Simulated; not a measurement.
# Mg started in the widest void in zincblende BeTe, 65 atoms, charge +2, part 2 of 2

PAW. Earlier steps stand in the parts before.

### Step 3. HSE06 on the final geometry

in.yaml reads:

```yaml
crystal:
  lattice:
    - [11.209443, 0.000000, 0.000000]
    - [0.000000, 11.209443, 0.000000]
    - [0.000000, 0.000000, 11.209443]
  atoms:
    - { symbol: Be, position: [0.998464, 0.998378, 0.998466] }
    - { symbol: Be, position: [0.998587, 0.998606, 0.499215] }
    - { symbol: Be, position: [0.998571, 0.499249, 0.998520] }
    - { symbol: Be, position: [0.997872, 0.502921, 0.502967] }
    - { symbol: Be, position: [0.499264, 0.998569, 0.998511] }
    - { symbol: Be, position: [0.502937, 0.997842, 0.502933] }
    - { symbol: Be, position: [0.502961, 0.502881, 0.997892] }
    - { symbol: Be, position: [0.508230, 0.508241, 0.508316] }
    - { symbol: Be, position: [0.245883, 0.245833, 0.996920] }
    - { symbol: Be, position: [0.242641, 0.242541, 0.506696] }
    - { symbol: Be, position: [0.249977, 0.750944, 0.998345] }
    - { symbol: Be, position: [0.246683, 0.752269, 0.503173] }
    - { symbol: Be, position: [0.750983, 0.249906, 0.998303] }
    - { symbol: Be, position: [0.752191, 0.246678, 0.503138] }
    - { symbol: Be, position: [0.750497, 0.750422, 0.999094] }
    - { symbol: Be, position: [0.751601, 0.751556, 0.499526] }
    - { symbol: Be, position: [0.245906, 0.996850, 0.245918] }
    - { symbol: Be, position: [0.249925, 0.998494, 0.750873] }
    - { symbol: Be, position: [0.242433, 0.506791, 0.242548] }
    - { symbol: Be, position: [0.246700, 0.503153, 0.752362] }
    - { symbol: Be, position: [0.750891, 0.998441, 0.249926] }
    - { symbol: Be, position: [0.750537, 0.998990, 0.750544] }
    - { symbol: Be, position: [0.752317, 0.503132, 0.246702] }
    - { symbol: Be, position: [0.751525, 0.499558, 0.751525] }
    - { symbol: Be, position: [0.996898, 0.245911, 0.245864] }
    - { symbol: Be, position: [0.998395, 0.249969, 0.750830] }
    - { symbol: Be, position: [0.998390, 0.750924, 0.249939] }
    - { symbol: Be, position: [0.999035, 0.750534, 0.750503] }
    - { symbol: Be, position: [0.506796, 0.242421, 0.242533] }
    - { symbol: Be, position: [0.503156, 0.246764, 0.752232] }
    - { symbol: Be, position: [0.503154, 0.752325, 0.246722] }
    - { symbol: Be, position: [0.499554, 0.751532, 0.751526] }
    - { symbol: Te, position: [0.123531, 0.123479, 0.123523] }
    - { symbol: Te, position: [0.121735, 0.121780, 0.628249] }
    - { symbol: Te, position: [0.121727, 0.628409, 0.121600] }
    - { symbol: Te, position: [0.124382, 0.625981, 0.626039] }
    - { symbol: Te, position: [0.628421, 0.121735, 0.121596] }
    - { symbol: Te, position: [0.626050, 0.124310, 0.626054] }
    - { symbol: Te, position: [0.626009, 0.625962, 0.124408] }
    - { symbol: Te, position: [0.629564, 0.629532, 0.629429] }
    - { symbol: Te, position: [0.374369, 0.374363, 0.119603] }
    - { symbol: Te, position: [0.375597, 0.375685, 0.630320] }
    - { symbol: Te, position: [0.375133, 0.874880, 0.124402] }
    - { symbol: Te, position: [0.375341, 0.875274, 0.625587] }
    - { symbol: Te, position: [0.874887, 0.375089, 0.124401] }
    - { symbol: Te, position: [0.875239, 0.375328, 0.625559] }
    - { symbol: Te, position: [0.874907, 0.874936, 0.124859] }
    - { symbol: Te, position: [0.875461, 0.875452, 0.625389] }
    - { symbol: Te, position: [0.374370, 0.119602, 0.374278] }
    - { symbol: Te, position: [0.375129, 0.124536, 0.874804] }
    - { symbol: Te, position: [0.375656, 0.630344, 0.375557] }
    - { symbol: Te, position: [0.375408, 0.625587, 0.875252] }
    - { symbol: Te, position: [0.874841, 0.124533, 0.375058] }
    - { symbol: Te, position: [0.875051, 0.124855, 0.874863] }
    - { symbol: Te, position: [0.875324, 0.625576, 0.375313] }
    - { symbol: Te, position: [0.875401, 0.625443, 0.875349] }
    - { symbol: Te, position: [0.119649, 0.374356, 0.374316] }
    - { symbol: Te, position: [0.124493, 0.375042, 0.874845] }
    - { symbol: Te, position: [0.124488, 0.874825, 0.375066] }
    - { symbol: Te, position: [0.124923, 0.874995, 0.874840] }
    - { symbol: Te, position: [0.630366, 0.375670, 0.375478] }
    - { symbol: Te, position: [0.625662, 0.375342, 0.875227] }
    - { symbol: Te, position: [0.625663, 0.875284, 0.375324] }
    - { symbol: Te, position: [0.625474, 0.875348, 0.875389] }
    - { symbol: Mg, position: [0.375255, 0.375239, 0.375037] }
  symmetry: { detect: false }
kpoints:
  mp_grid: { grid: [1, 1, 1], shift: [0.25, 0.25, 0.25] }
hamiltonian:
  xc: hse06
total_charge: 2
scf:
  occupations: { method: fermi_dirac, width: 0.01 }
output:
  forces: true
  eigenvalues: true
  populations: true
  charged_corrections: { epsilon: 9 }
  eigenstates: { kpoints: [[0.25, 0.25, 0.25]], e_range: [-6.0, 6.0], localisation: true }
```

On the command line:

```console
> dft run in.yaml --threads 8 --pin off --max-ram 118750MiB --runs-dir r --events-out ev --progress --plain --backend cuda --devices 0, --max-vram 170GiB
```

Only the run's report was kept, not its log:

```tsv
item	value
plane waves	27609
k points	1
bands	357
electrons	584
SCF iterations	23
outer exchange loops	3
free energy (eV)	-228441.6505
E at zero smearing (eV)	-228441.6505
Fermi energy (eV)	8.453
largest force (eV/Å)	0.073 on atom 61
monopole term (eV)	0.810
```

Run time: 23 s. Hardware: 1 × NVIDIA GB200 with 8 threads of Arm Neoverse-V2, shared host; peak host memory 4.3 GiB.

Top filled level 7.016 eV, lowest empty level 9.883 eV: 2.87 eV apart at the single k point (¼, ¼, ¼).

Frontier states and how far they spread:

```tsv
level (eV)	spin	filling	atoms sharing it	main element	its share	largest atom
-0.53	both	2.00	47.2	Te	0.65	–
-0.53	both	2.00	47.1	Te	0.65	–
-0.48	both	2.00	49.1	Te	0.66	–
0.00	both	2.00	55.1	Te	0.69	–
0.00	both	2.00	55.1	Te	0.69	–
2.87	both	0.00	23.7	Be	0.47	Mg65 (0.17)
3.28	both	0.00	55.7	Be	0.61	–
3.28	both	0.00	55.7	Be	0.61	–
```

Forces by HSE06 reach 0.07 eV/Å at most on these atoms (on Te61).

### Step 4. Elastic band between the two sites

Edit in.yaml of step 3 so:

```diff
@@ -75,3 +75,3 @@
 hamiltonian:
-  xc: hse06
+  xc: pbesol
 total_charge: 2
@@ -79,7 +79,72 @@
   occupations: { method: fermi_dirac, width: 0.01 }
-output:
-  forces: true
-  eigenvalues: true
-  populations: true
-  charged_corrections: { epsilon: 9 }
-  eigenstates: { kpoints: [[0.25, 0.25, 0.25]], e_range: [-6.0, 6.0], localisation: true }
+neb:
+  images: 5
+  f_tol: 0.06
+  max_iterations: 90
+  relax_end_points: true
+  final_atoms:
+    - { symbol: Be, position: [0.998464, 0.998378, 0.998466] }
+    - { symbol: Be, position: [0.998587, 0.998606, 0.499215] }
+    - { symbol: Be, position: [0.998571, 0.499249, 0.998520] }
+    - { symbol: Be, position: [0.997872, 0.502921, 0.502967] }
+    - { symbol: Be, position: [0.499264, 0.998569, 0.998511] }
+    - { symbol: Be, position: [0.502937, 0.997842, 0.502933] }
+    - { symbol: Be, position: [0.502961, 0.502881, 0.997892] }
+    - { symbol: Be, position: [0.508230, 0.508241, 0.508316] }
+    - { symbol: Be, position: [0.245883, 0.245833, 0.996920] }
+    - { symbol: Be, position: [0.242641, 0.242541, 0.506696] }
+    - { symbol: Be, position: [0.249977, 0.750944, 0.998345] }
+    - { symbol: Be, position: [0.246683, 0.752269, 0.503173] }
+    - { symbol: Be, position: [0.750983, 0.249906, 0.998303] }
+    - { symbol: Be, position: [0.752191, 0.246678, 0.503138] }
+    - { symbol: Be, position: [0.750497, 0.750422, 0.999094] }
+    - { symbol: Be, position: [0.751601, 0.751556, 0.499526] }
+    - { symbol: Be, position: [0.245906, 0.996850, 0.245918] }
+    - { symbol: Be, position: [0.249925, 0.998494, 0.750873] }
+    - { symbol: Be, position: [0.242433, 0.506791, 0.242548] }
+    - { symbol: Be, position: [0.246700, 0.503153, 0.752362] }
+    - { symbol: Be, position: [0.750891, 0.998441, 0.249926] }
+    - { symbol: Be, position: [0.750537, 0.998990, 0.750544] }
+    - { symbol: Be, position: [0.752317, 0.503132, 0.246702] }
+    - { symbol: Be, position: [0.751525, 0.499558, 0.751525] }
+    - { symbol: Be, position: [0.996898, 0.245911, 0.245864] }
+    - { symbol: Be, position: [0.998395, 0.249969, 0.750830] }
+    - { symbol: Be, position: [0.998390, 0.750924, 0.249939] }
+    - { symbol: Be, position: [0.999035, 0.750534, 0.750503] }
+    - { symbol: Be, position: [0.506796, 0.242421, 0.242533] }
+    - { symbol: Be, position: [0.503156, 0.246764, 0.752232] }
+    - { symbol: Be, position: [0.503154, 0.752325, 0.246722] }
+    - { symbol: Be, position: [0.499554, 0.751532, 0.751526] }
+    - { symbol: Te, position: [0.123531, 0.123479, 0.123523] }
+    - { symbol: Te, position: [0.121735, 0.121780, 0.628249] }
+    - { symbol: Te, position: [0.121727, 0.628409, 0.121600] }
+    - { symbol: Te, position: [0.124382, 0.625981, 0.626039] }
+    - { symbol: Te, position: [0.628421, 0.121735, 0.121596] }
+    - { symbol: Te, position: [0.626050, 0.124310, 0.626054] }
+    - { symbol: Te, position: [0.626009, 0.625962, 0.124408] }
+    - { symbol: Te, position: [0.629564, 0.629532, 0.629429] }
+    - { symbol: Te, position: [0.374369, 0.374363, 0.119603] }
+    - { symbol: Te, position: [0.375597, 0.375685, 0.630320] }
+    - { symbol: Te, position: [0.375133, 0.874880, 0.124402] }
+    - { symbol: Te, position: [0.375341, 0.875274, 0.625587] }
+    - { symbol: Te, position: [0.874887, 0.375089, 0.124401] }
+    - { symbol: Te, position: [0.875239, 0.375328, 0.625559] }
+    - { symbol: Te, position: [0.874907, 0.874936, 0.124859] }
+    - { symbol: Te, position: [0.875461, 0.875452, 0.625389] }
+    - { symbol: Te, position: [0.374370, 0.119602, 0.374278] }
+    - { symbol: Te, position: [0.375129, 0.124536, 0.874804] }
+    - { symbol: Te, position: [0.375656, 0.630344, 0.375557] }
+    - { symbol: Te, position: [0.375408, 0.625587, 0.875252] }
+    - { symbol: Te, position: [0.874841, 0.124533, 0.375058] }
+    - { symbol: Te, position: [0.875051, 0.124855, 0.874863] }
+    - { symbol: Te, position: [0.875324, 0.625576, 0.375313] }
+    - { symbol: Te, position: [0.875401, 0.625443, 0.875349] }
+    - { symbol: Te, position: [0.119649, 0.374356, 0.374316] }
+    - { symbol: Te, position: [0.124493, 0.375042, 0.874845] }
+    - { symbol: Te, position: [0.124488, 0.874825, 0.375066] }
+    - { symbol: Te, position: [0.124923, 0.874995, 0.874840] }
+    - { symbol: Te, position: [0.630366, 0.375670, 0.375478] }
+    - { symbol: Te, position: [0.625662, 0.375342, 0.875227] }
+    - { symbol: Te, position: [0.625663, 0.875284, 0.375324] }
+    - { symbol: Te, position: [0.625474, 0.875348, 0.875389] }
+    - { symbol: Mg, position: [0.250255, 0.250239, 0.250037] }
```

On the command line:

```console
> dft run in.yaml --threads 8 --pin off --max-ram 118750MiB --runs-dir r --events-out ev --progress --plain --backend cuda --devices 0, --max-vram 170GiB
```

From the report of the run (the log itself wasn't saved):

```tsv
item	value
plane waves	27609
k points	1
bands	357
electrons	584
SCF iterations of the last step	5
free energy (eV)	-225688.5268
E at zero smearing (eV)	-225688.5268
Fermi energy (eV)	8.409
largest force (eV/Å)	0.016 on atom 41
```

Run time: 26 s. Hardware: 1 × NVIDIA GB200 with 8 threads of Arm Neoverse-V2, shared host; peak host memory 2.8 GiB.

Images of the final band:

```tsv
image	path (Å)	energy (eV)	Mg65: x	y	z (Å)
0	0.00	0.000	4.205	4.204	4.205
1	0.54	0.297	3.970	3.970	3.969
2	1.09	0.989	3.676	3.676	3.676
3	1.63	1.339	3.371	3.371	3.371
4	2.04	1.164	3.142	3.142	3.142
5	2.45	0.879	2.935	2.934	2.934
6	2.86	0.773	2.783	2.783	2.782
```

At the highest image the nearest atoms to Mg65 are Te49 at 2.55 Å, Te41 at 2.55 Å, Te57 at 2.55 Å, Be10 at 2.57 Å, Be29 at 2.57 Å.

The barrier read from these images is 1.34 eV, at the single k point (¼, ¼, ¼) in a cell of 65 atoms; the order of the top was left open.

### Step 5. HSE06 on the same atoms

in.yaml reads:

```yaml
crystal:
  lattice:
    - [11.209443, 0.000000, 0.000000]
    - [0.000000, 11.209443, 0.000000]
    - [0.000000, 0.000000, 11.209443]
  atoms:
    - { symbol: Be, position: [0.000808, 0.000792, 0.000764] }
    - { symbol: Be, position: [0.997425, 0.997409, 0.499070] }
    - { symbol: Be, position: [0.997425, 0.499097, 0.997381] }
    - { symbol: Be, position: [0.990000, 0.513478, 0.513450] }
    - { symbol: Be, position: [0.499114, 0.997409, 0.997381] }
    - { symbol: Be, position: [0.513494, 0.989984, 0.513450] }
    - { symbol: Be, position: [0.513495, 0.513478, 0.989955] }
    - { symbol: Be, position: [0.498805, 0.498789, 0.498761] }
    - { symbol: Be, position: [0.248939, 0.248922, 0.993534] }
    - { symbol: Be, position: [0.244043, 0.244028, 0.515423] }
    - { symbol: Be, position: [0.250109, 0.750788, 0.998124] }
    - { symbol: Be, position: [0.249457, 0.750439, 0.499929] }
    - { symbol: Be, position: [0.750805, 0.250092, 0.998124] }
    - { symbol: Be, position: [0.750455, 0.249441, 0.499929] }
    - { symbol: Be, position: [0.752359, 0.752342, 0.999108] }
    - { symbol: Be, position: [0.749257, 0.749240, 0.501199] }
    - { symbol: Be, position: [0.248938, 0.993562, 0.248894] }
    - { symbol: Be, position: [0.250110, 0.998152, 0.750761] }
    - { symbol: Be, position: [0.244045, 0.515450, 0.243999] }
    - { symbol: Be, position: [0.249457, 0.499956, 0.750411] }
    - { symbol: Be, position: [0.750805, 0.998152, 0.250066] }
    - { symbol: Be, position: [0.752358, 0.999136, 0.752314] }
    - { symbol: Be, position: [0.750456, 0.499957, 0.249412] }
    - { symbol: Be, position: [0.749257, 0.501227, 0.749213] }
    - { symbol: Be, position: [0.993578, 0.248922, 0.248894] }
    - { symbol: Be, position: [0.998168, 0.250093, 0.750760] }
    - { symbol: Be, position: [0.998168, 0.750788, 0.250065] }
    - { symbol: Be, position: [0.999152, 0.752342, 0.752314] }
    - { symbol: Be, position: [0.515468, 0.244030, 0.243998] }
    - { symbol: Be, position: [0.499973, 0.249441, 0.750411] }
    - { symbol: Be, position: [0.499973, 0.750439, 0.249412] }
    - { symbol: Be, position: [0.501243, 0.749240, 0.749212] }
    - { symbol: Te, position: [0.129041, 0.129025, 0.128997] }
    - { symbol: Te, position: [0.120036, 0.120019, 0.628929] }
    - { symbol: Te, position: [0.120036, 0.628957, 0.119991] }
    - { symbol: Te, position: [0.126571, 0.629115, 0.629087] }
    - { symbol: Te, position: [0.628973, 0.120019, 0.119992] }
    - { symbol: Te, position: [0.629131, 0.126555, 0.629087] }
    - { symbol: Te, position: [0.629132, 0.629115, 0.126526] }
    - { symbol: Te, position: [0.623816, 0.623800, 0.623772] }
    - { symbol: Te, position: [0.382831, 0.382815, 0.105112] }
    - { symbol: Te, position: [0.374455, 0.374439, 0.625151] }
    - { symbol: Te, position: [0.375465, 0.873604, 0.123846] }
    - { symbol: Te, position: [0.375380, 0.873273, 0.626771] }
    - { symbol: Te, position: [0.873620, 0.375449, 0.123845] }
    - { symbol: Te, position: [0.873289, 0.375363, 0.626771] }
    - { symbol: Te, position: [0.876778, 0.876762, 0.125474] }
    - { symbol: Te, position: [0.874333, 0.874317, 0.625710] }
    - { symbol: Te, position: [0.382831, 0.105139, 0.382787] }
    - { symbol: Te, position: [0.375466, 0.123874, 0.873576] }
    - { symbol: Te, position: [0.374455, 0.625179, 0.374410] }
    - { symbol: Te, position: [0.375379, 0.626800, 0.873244] }
    - { symbol: Te, position: [0.873620, 0.123874, 0.375422] }
    - { symbol: Te, position: [0.876778, 0.125502, 0.876733] }
    - { symbol: Te, position: [0.873289, 0.626800, 0.375335] }
    - { symbol: Te, position: [0.874333, 0.625738, 0.874289] }
    - { symbol: Te, position: [0.105157, 0.382814, 0.382787] }
    - { symbol: Te, position: [0.123890, 0.375449, 0.873576] }
    - { symbol: Te, position: [0.123890, 0.873604, 0.375422] }
    - { symbol: Te, position: [0.125518, 0.876761, 0.876734] }
    - { symbol: Te, position: [0.625196, 0.374439, 0.374410] }
    - { symbol: Te, position: [0.626816, 0.375363, 0.873245] }
    - { symbol: Te, position: [0.626816, 0.873272, 0.375335] }
    - { symbol: Te, position: [0.625754, 0.874317, 0.874289] }
    - { symbol: Mg, position: [0.300747, 0.300730, 0.300703] }
  symmetry: { detect: false }
kpoints:
  mp_grid: { grid: [1, 1, 1], shift: [0.25, 0.25, 0.25] }
hamiltonian:
  xc: hse06
total_charge: 2
scf:
  occupations: { method: fermi_dirac, width: 0.01 }
output:
  forces: true
  eigenvalues: true
  populations: true
  charged_corrections: { epsilon: 9 }
  eigenstates: { kpoints: [[0.25, 0.25, 0.25]], e_range: [-6.0, 6.0], localisation: true }
```

On the command line:

```console
> dft run in.yaml --threads 8 --pin off --max-ram 118750MiB --runs-dir r --events-out ev --progress --plain --backend cuda --devices 0, --max-vram 170GiB
```

The log of this run was not kept. Its report gave:

```tsv
item	value
plane waves	27609
k points	1
bands	357
electrons	584
SCF iterations	21
outer exchange loops	2
free energy (eV)	-228440.2547
E at zero smearing (eV)	-228440.2547
Fermi energy (eV)	8.438
largest force (eV/Å)	0.140 on atom 49
monopole term (eV)	0.810
```

It took 27 s on 1 × NVIDIA GB200 with 8 threads of Arm Neoverse-V2, shared host; peak host memory 4.3 GiB.

At the single k point (¼, ¼, ¼) the filled levels end at 7.029 eV and the empty ones begin at 9.839 eV, a spacing of 2.81 eV.

Frontier states and how far they spread:

```tsv
level (eV)	spin	filling	atoms sharing it	main element	its share	largest atom
-0.53	both	2.00	48.1	Te	0.65	–
-0.53	both	2.00	48.1	Te	0.65	–
-0.48	both	2.00	50.3	Te	0.66	–
0.00	both	2.00	55.3	Te	0.69	–
0.00	both	2.00	55.3	Te	0.69	–
2.81	both	0.00	19.8	Be	0.46	Mg65 (0.17)
3.07	both	0.00	29.1	Be	0.56	–
3.07	both	0.00	29.1	Be	0.56	Be10 (0.11)
```

### Step 6. Results

The summary covers parts 1 to 2.

| level | time | top filled to lowest empty (eV) |
| --- | --- | --- |
| PBEsol, relaxation | 4.2 s (GPU) | 2.08 |
| HSE06 | 23 s (GPU) | 2.87 |
| HSE06, at the band's top | 27 s (GPU) | 2.81 |

| quantity | value |
| --- | --- |
| relaxation | 5 recorded steps, 0.84 eV gained |
| largest shift | 0.16 Å (Be8 and others alike) |
| barrier forwards, backwards | 1.34, 0.57 eV |
| jump | Mg by 2.46 Å |
| band iterations | 5 |
| top less start by HSE06 | 1.40 eV |

**In words.** Relaxation gains 0.84 eV, with shifts up to 0.16 Å (Be8 and others alike). The PBEsol barrier is 1.34 eV forwards and 0.57 eV back, about 52 times kT at 300 K, without charge corrections. The cell's size and k points aren't converged for it. The program's check left the order of the top open. On the same two geometries HSE06 gives 1.40 eV. At the same k points, PBEsol gives a spacing 0.79 eV smaller than the 2.87 eV of HSE06. In a defect cell this spacing can involve defect levels, so it need not be the gap. Spin–orbit coupling is left out, which matters for the band edges of the heavier elements here.
